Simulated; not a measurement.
Consider vertical energies of changing the electron count of CH3ClFOV, SMILES [CH3][V](=[O])([F])[Cl] (the DFT code, driven from Python).

`ch3clfov_ip.py`:
```python
"""Vertical ionisation energy and electron affinity of CH3ClFOV."""

import dft as az


def energy(molecule, charge=0, unpaired=0):
    calc = (
        molecule.calculation()
        .basis(gaussian="def2-SVPD")
        .functional("pbe")
    )
    if charge:
        calc = calc.charge(charge)
    if unpaired:
        calc = calc.spin("collinear", total=unpaired)
    return calc.run().report["free_energy_ev"]


def main() -> None:
    geometry_ang = [
        ("C", [-0.944, -0.2648, 0.6279]),
        ("V", [0.8031, 0.0541, -0.5085]),
        ("O", [2.0354, -0.9769, 0.129]),
        ("F", [0.5623, -0.3875, -2.3536]),
        ("Cl", [1.4788, 2.2849, -0.3765]),
        ("H", [-1.3118, -1.2642, 0.5459]),
        ("H", [-0.7817, 0.0459, 1.6818]),
        ("H", [-1.7499, 0.4514, 0.1982]),
    ]
    molecule = az.Crystal.molecule()
    for symbol, xyz in geometry_ang:
        molecule = molecule.atom(symbol, xyz)

    # total-energy differences at one geometry
    parent = energy(molecule, 0, 0)
    cation = energy(molecule, 1, 1)
    print(f"E(N)   = {parent:.5f} eV")
    print(f"E(N-1) = {cation:.5f} eV  (1 unpaired)")
    print(f"vertical ionisation energy {cation - parent:.3f} eV")
    anion = energy(molecule, -1, 1)
    print(f"E(N+1) = {anion:.5f} eV  (1 unpaired)")
    print(f"vertical electron affinity {parent - anion:.3f} eV" + ("" if anion < parent else " (unbound in this basis)"))
    print(f"fundamental gap IP - EA = {cation + anion - 2 * parent:.3f} eV")


if __name__ == "__main__":
    main()
```

What does it cost to change the electron count at this fixed geometry?

At this unrelaxed geometry removing an electron costs 11.17 eV and adding one releases 2.87 eV.

The run itself:

`python ch3clfov_ip.py` gives:
```text
E(N)   = -44035.67957 eV
E(N-1) = -44024.51323 eV  (1 unpaired)
vertical ionisation energy 11.166 eV
E(N+1) = -44038.54897 eV  (1 unpaired)
vertical electron affinity 2.869 eV
fundamental gap IP - EA = 8.297 eV
```

Notes:
- Total energies depend on the basis set; only differences at equal settings carry meaning.
- The geometry is a force-field or estimated start, not a minimum of this method, and the basis set is short of its limit. All parts are taken at fixed geometry, without zero-point energy. At an unrelaxed start these energies can be a whole eV from those at the minimum, and a small affinity can change sign.
- Timing: 59 s on 1 thread of Intel(R) Xeon(R) Platinum 8488C (Sapphire Rapids), on a shared host, peak memory 0.52 GiB.

(Lines on the test bed's own set-up are left out of the output.)
